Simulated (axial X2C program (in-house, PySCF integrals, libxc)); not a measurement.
# All-electron X2C curves of MoN

What are the state, bond length, wavenumber and bond energy of MoN, and what does spin–orbit coupling change?

Method: all-electron X2C, Mo dyall-cv3z, N dyall-av3z; program: an in-house X2C program for linear molecules on PySCF integrals.

All values are calculated.

### Step 1. Input

File task.json:

```json
{
 "zs": [
  42,
  7
 ],
 "q": 0,
 "bas": [
  "dyall-cv3z",
  "dyall-av3z"
 ],
 "levels": [
  "PBE0",
  "HF",
  "PBE50"
 ],
 "cc": true,
 "r0": 1.81,
 "thr": -2.0,
 "nmax": 110,
 "npts": 10,
 "nst": 2,
 "ntry": 8
}
```

Keys: zs atomic numbers; q charge; bas basis sets; levels methods (HF also brings MP2); cc coupled cluster on or off; r0 starting distance in Å; thr threshold in hartree for freezing inner shells (an s shell follows its p shell); nmax most natural virtual spinors; npts points asked for on the curve; nst determinants followed; ntry starts of the search.

On the command line:

```bash
python so2c.py task.json out
```

Spin-free means the one-electron spin-free X2C Hamiltonian; two-component (2c) means X2C with spin–orbit coupling and atomic mean-field two-electron Coulomb and Gaunt terms. Basis: Mo dyall-cv3z contracted to [11s12p9d5f3g], N dyall-av3z contracted to [7s7p3d2f]; Gaussian nuclei, density fitting. Masses: Mo 97.905 u, N 14.003 u.

Notation: σ, π±, δ± give the projection m of an orbital's angular momentum (0, ±1, ±2), α and β its spin, Λ and M_S the sums; ω is the projection of a spinor's total angular momentum and Ω the sum. Logs are in hartree.

The results follow Hamiltonian by Hamiltonian and level by level.

### Step 2. State search with PBE0

PBE0 moves the distance from 1.810 Å to 1.610 Å and compares determinants there.

Spin-free determinants:

| ΔE (eV) | state | open shells |
| --- | --- | --- |
| 0.00 | M_S = 3/2, Λ = 0 | beyond closed shells: σα, δ+α, δ-α |
| 0.85 | M_S = 1/2, Λ = 0 | beyond closed shells: σβ, δ+α, δ-α |
| 1.37 | M_S = 1/2, Λ = 0 | beyond closed shells: σα, δ+β, δ-α |
| 1.37 | M_S = 1/2, Λ = 4 | beyond closed shells: σα, δ+α, δ+β |
| 1.67 | M_S = 1/2, Λ = 2 | beyond closed shells: δ+α, δ+β, δ-α |
| 1.97 | M_S = 3/2, Λ = 1 | beyond closed shells: π+α, δ+α, δ-α |
| 2.21 | M_S = 1/2, Λ = 2 | beyond closed shells: δ+α |

Two-component determinants:

| ΔE (eV) | state | open shells |
| --- | --- | --- |
| 0.00 | Ω = 3/2 | excess of +ω over −ω: ω = 1/2, ω = -3/2, ω = 5/2 |
| 0.85 | Ω = 1/2 | excess of +ω over −ω: ω = -1/2, ω = -3/2, ω = 5/2 |
| 1.21 | Ω = 1/2 | excess of +ω over −ω: ω = 1/2 |
| 1.36 | Ω = 9/2 | excess of +ω over −ω: ω = 1/2, ω = 3/2, ω = 5/2 |
| 1.37 | Ω = 7/2 | excess of +ω over −ω: ω = -1/2, ω = 3/2, ω = 5/2 |
| 1.52 | Ω = 1/2 | excess of +ω over −ω: ω = 1/2 |
| 1.59 | Ω = 5/2 | excess of +ω over −ω: ω = 5/2 |

### Step 3. PBE0, spin-free

State followed: M_S = 3/2, Λ = 0 (beyond closed shells: σα, δ+α, δ-α). The scan is laid around 1.610 Å, a first estimate of the minimum, and this SCF restarts from the orbitals of the search.

The SCF at the reference distance of 1.610 Å:

```text
spin-free X2C-1e  PBE0
basis functions 211  fitting functions 972  grid points 5076
iter        total energy     max residual
   1      -4102.853651012     2.32e-05
   2      -4102.853650965     5.66e-05
   3      -4102.853651028     9.56e-06
   4      -4102.853651031     6.55e-06
   5      -4102.853651032     3.13e-06
converged
one-electron -5850.33790328  Coulomb 1782.15209145  exact exchange -32.26922020  xc functional -99.03097926  nuclear repulsion 96.63236025
```

Along the bond, energies from the lowest point:

```
R (Å)  E (eV)  μ (D)  HOMO (eV)  LUMO (eV)  iterations
1.401  1.8162  -1.66      -5.04      -1.93          14
1.465  0.7685  -2.18      -5.20      -2.03          14
1.513  0.3095  -2.53      -5.31      -2.09          15
1.562  0.0687  -2.86      -5.41      -2.14          15
1.610  0.0000  -3.15      -5.50      -2.17           5
1.666  0.0842  -3.44      -5.59      -2.19          16
1.723  0.2925  -3.68      -5.67      -2.18          16
1.795  0.6618  -3.86      -5.75      -2.25          16
1.884  1.1563  -3.96      -5.79      -2.25          17
2.013  1.8300  -3.96      -5.82      -2.16          16
```

Dipoles are positive if N is the positive end.

Outer orbitals at the reference distance:

```json
{"symmetry": "σβ", "occupied": "yes", "ε (eV)": "-19.65", "atomic character": "59% N s, 19% Mo d, 10% Mo p"}
{"symmetry": "σα", "occupied": "yes", "ε (eV)": "-19.09", "atomic character": "58% N s, 21% Mo d, 9% Mo p"}
{"symmetry": "π-α", "occupied": "yes", "ε (eV)": "-9.10", "atomic character": "50% Mo d, 44% N p"}
{"symmetry": "π+α", "occupied": "yes", "ε (eV)": "-9.10", "atomic character": "50% Mo d, 44% N p"}
{"symmetry": "π-β", "occupied": "yes", "ε (eV)": "-9.00", "atomic character": "57% N p, 34% Mo d, 3% Mo f"}
{"symmetry": "π+β", "occupied": "yes", "ε (eV)": "-9.00", "atomic character": "57% N p, 34% Mo d, 3% Mo f"}
{"symmetry": "σα", "occupied": "yes", "ε (eV)": "-8.94", "atomic character": "43% N p, 40% Mo d, 9% N s"}
{"symmetry": "σβ", "occupied": "yes", "ε (eV)": "-8.64", "atomic character": "55% N p, 30% Mo d, 6% N s"}
{"symmetry": "δ+α", "occupied": "yes", "ε (eV)": "-6.87", "atomic character": "96% Mo d, 2% N d"}
{"symmetry": "δ-α", "occupied": "yes", "ε (eV)": "-6.87", "atomic character": "96% Mo d, 2% N d"}
{"symmetry": "σα", "occupied": "yes", "ε (eV)": "-5.50", "atomic character": "55% Mo s, 20% N p, 11% Mo p"}
{"symmetry": "σβ", "occupied": "no", "ε (eV)": "-2.17", "atomic character": "61% Mo s, 12% N p, 10% Mo p"}
{"symmetry": "π-α", "occupied": "no", "ε (eV)": "-1.94", "atomic character": "50% Mo p, 24% Mo d, 22% N p"}
{"symmetry": "π+α", "occupied": "no", "ε (eV)": "-1.94", "atomic character": "50% Mo p, 24% Mo d, 22% N p"}
{"symmetry": "δ+β", "occupied": "no", "ε (eV)": "-1.39", "atomic character": "95% Mo d, 3% N d"}
```

PBE0 fields in the half plane through the axis: z from -2.4 to 3.9 Å across, distance from the axis 0.15 to 2.25 Å upwards; Mo lies at z = 0 and N at z = 1.610 Å; the ELF is damped to zero where the density is low.

log10 density (e/bohr³). Ten even steps from '0' (-5.14 ) to '9' (1.66 ):
```
1222233333332222111000
2223333333333332221100
2233344444444333322110
2333444555444444332211
2334445555555555443221
2334456666656665543321
3334556777666666544322
3344567898767876654322
```

ELF. Ten even steps from ' ' (0.00 ) to '@' (0.92 ):
```
    ..--==========--::..                    
  ..--==++++++++==--::......                
..--==++++========--::::::::::....          
::======------====--::--==++====--::..      
--====--::::--==++--::--**######**++--..    
==++--::..::==##%%**--==%%%%%%@@%%##++::    
++++--::::==####--##++++%%##%%@@@@%%**--..  
++++--::--**%%::++--##**##--..@@@@@@##==..  
```

Re = 1.609 Å, ωe = 1126 cm⁻¹, ωexe = 8.11 cm⁻¹, Be = 0.5318 cm⁻¹, De = 5.00 eV, μ = -3.14 D.

### Step 4. HF, spin-free

Output at 1.610 Å:

```text
spin-free X2C-1e  HF
basis functions 211  fitting functions 972  grid points 5076
iter        total energy     max residual
   1      -4100.630332369     2.70e-01
   2      -4100.656233812     1.34e-02
   3      -4100.657091733     1.92e-02
   4      -4100.662929715     5.96e-03
   5      -4100.665264889     5.97e-03
   6      -4100.667572574     4.72e-03
   7      -4100.672170027     3.53e-03
   8      -4100.674760248     1.35e-03
   9      -4100.674728610     1.63e-03
  10      -4100.674904843     5.31e-04
  11      -4100.674913258     5.50e-04
  12      -4100.674934931     3.43e-04
  13      -4100.674946666     2.08e-04
  14      -4100.674952354     5.17e-05
  15      -4100.674952735     2.35e-05
  16      -4100.674952754     1.18e-05
  17      -4100.674952759     1.25e-06
  18      -4100.674952759     3.25e-07
converged
one-electron -5849.31215830  Coulomb 1781.25874202  exact exchange -129.25389673  xc functional 0.00000000  nuclear repulsion 96.63236025
```

No constants are quoted: too few points lie around the minimum for a second fit to confirm the first.

### Step 5. PBE50, spin-free

The SCF at the reference distance of 1.610 Å:

```text
spin-free X2C-1e  PBE50
basis functions 211  fitting functions 972  grid points 5076
iter        total energy     max residual
   1      -4102.893479189     9.06e-02
   2      -4102.896666853     4.87e-03
   3      -4102.894559844     1.27e-02
   4      -4102.897264982     1.09e-03
   5      -4102.897354706     9.01e-04
   6      -4102.897430793     6.08e-04
   7      -4102.897515326     4.52e-04
   8      -4102.897531663     8.14e-05
   9      -4102.897532678     3.73e-05
  10      -4102.897532851     2.18e-05
  11      -4102.897532898     1.20e-05
  12      -4102.897532913     7.01e-06
  13      -4102.897532915     2.01e-06
converged
one-electron -5850.28739986  Coulomb 1782.13085830  exact exchange -64.56315090  xc functional -66.81020071  nuclear repulsion 96.63236025
```

Re = 1.592 Å, ωe = 1110 cm⁻¹, ωexe = 16.5 cm⁻¹, Be = 0.5432 cm⁻¹, De = 3.95 eV, μ = -3.18 D.

### Step 6. MP2 and beyond, spin-free

Correlated methods: 19 electrons correlated (frozen shells, counted by type: Mo 3 s, 2 p, 1 d; N 1 s), 293 virtual spinors in MP2, 109 natural virtuals in coupled cluster.

Output of the correlated part at 1.610 Å:

```text
correlated 19  virtual 293  natural virtual 109  E(MP2) -0.661357989  MP2 remainder -0.034798417
iter   CCSD correlation   residual
   1     -0.578138003   2.54e-01
   2     -0.605847925   1.39e-01
   3     -0.619141792   6.04e-02
   4     -0.624952471   3.46e-02
   5     -0.627349592   1.52e-02
   6     -0.627667541   5.26e-03
   7     -0.627752740   2.06e-03
   8     -0.627797340   7.34e-04
   9     -0.627772566   3.25e-04
  10     -0.627786381   1.42e-04
  11     -0.627780570   4.99e-05
  12     -0.627781931   1.84e-05
  13     -0.627781276   9.39e-06
  14     -0.627780672   4.76e-06
  15     -0.627780306   2.71e-06
  16     -0.627780100   1.25e-06
  17     -0.627779993   5.75e-07
  18     -0.627779996   2.66e-07
(T) -0.033824517  T1 0.0796  D1 0.1659  max T2 0.062
```

T1 in the output is the amplitude norm over the root of the electron number; divide by √2 for the Lee–Taylor value.

MP2: No constants are quoted: the reference is strongly spin-contaminated.

CCSD: Re = 1.610 Å, ωe = 1133 cm⁻¹, ωexe = 7.99 cm⁻¹, Be = 0.5311 cm⁻¹, De = 4.34 eV. T1 at Re = 0.056 (Lee–Taylor, the printed value over √2).

CCSD(T): Re = 1.609 Å, ωe = 1171 cm⁻¹, ωexe = 7.69 cm⁻¹, Be = 0.5314 cm⁻¹, De = 4.88 eV. T1 at Re = 0.056 (Lee–Taylor, the printed value over √2).

### Step 7. A higher determinant, spin-free

State: M_S = 1/2, Λ = 0 (beyond closed shells: σβ, δ+α, δ-α).

Output at the reference distance:

```text
spin-free X2C-1e  PBE0
basis functions 211  fitting functions 972  grid points 5076
iter        total energy     max residual
   1      -4102.822354993     4.58e-06
   2      -4102.822354993     8.84e-06
converged
one-electron -5849.92865392  Coulomb 1781.72954364  exact exchange -32.25667608  xc functional -98.99892889  nuclear repulsion 96.63236025
```

```
R (Å)  E above the lowest PBE0 point (eV)
1.401                               2.501
1.465                               1.501
1.513                               1.079
1.562                               0.878
1.610                               0.852
1.666                               0.992
1.723                               1.268
1.795                               1.741
1.884                               2.367
```

Re = 1.594 Å, ωe = 1192 cm⁻¹, ωexe = 4.96 cm⁻¹, Be = 0.5418 cm⁻¹, μ = -2.34 D. ⟨S²⟩ = 1.78 against 0.75 for a pure state, so this determinant mixes spins. Te = 0.84 eV. As a difference of two determinants it need not be a gap between pure terms.

### Step 8. The spin-free curves together

Energy (eV) of the followed determinant, spin-free, from each level's lowest point:

```
R (Å)   PBE0     HF  MP2 (spin-contaminated)   CCSD  CCSD(T)  PBE50
1.401  1.816  2.303                    1.468    n/a      n/a  1.529
1.465  0.768  1.371                    0.352  0.799    0.851  0.585
1.513  0.309  0.950                    0.000  0.322    0.343  0.196
1.562  0.069  0.675                    0.059  0.072    0.076  0.018
1.610  0.000  0.481                    0.386  0.000    0.000  0.000
1.666  0.084  0.310                    0.870  0.082    0.089  0.117
1.723  0.293  0.179                    1.334  0.291    0.313  0.315
1.795  0.662  0.063                    1.835  0.653    0.711  0.610
1.884  1.156  0.000                    2.313    n/a      n/a  0.969
2.013  1.830  0.036                    2.856    n/a      n/a  1.459
```

[end of part 1 of 2]

Time and hardware: 13 timed runs behind this (inputs of 2 atoms) needed 4.3 s to 4.5 min of wall time each (median 9.1 s), on one thread of AMD EPYC 7B13 (Zen 3). The hosts were shared with other jobs, which can slow a run.
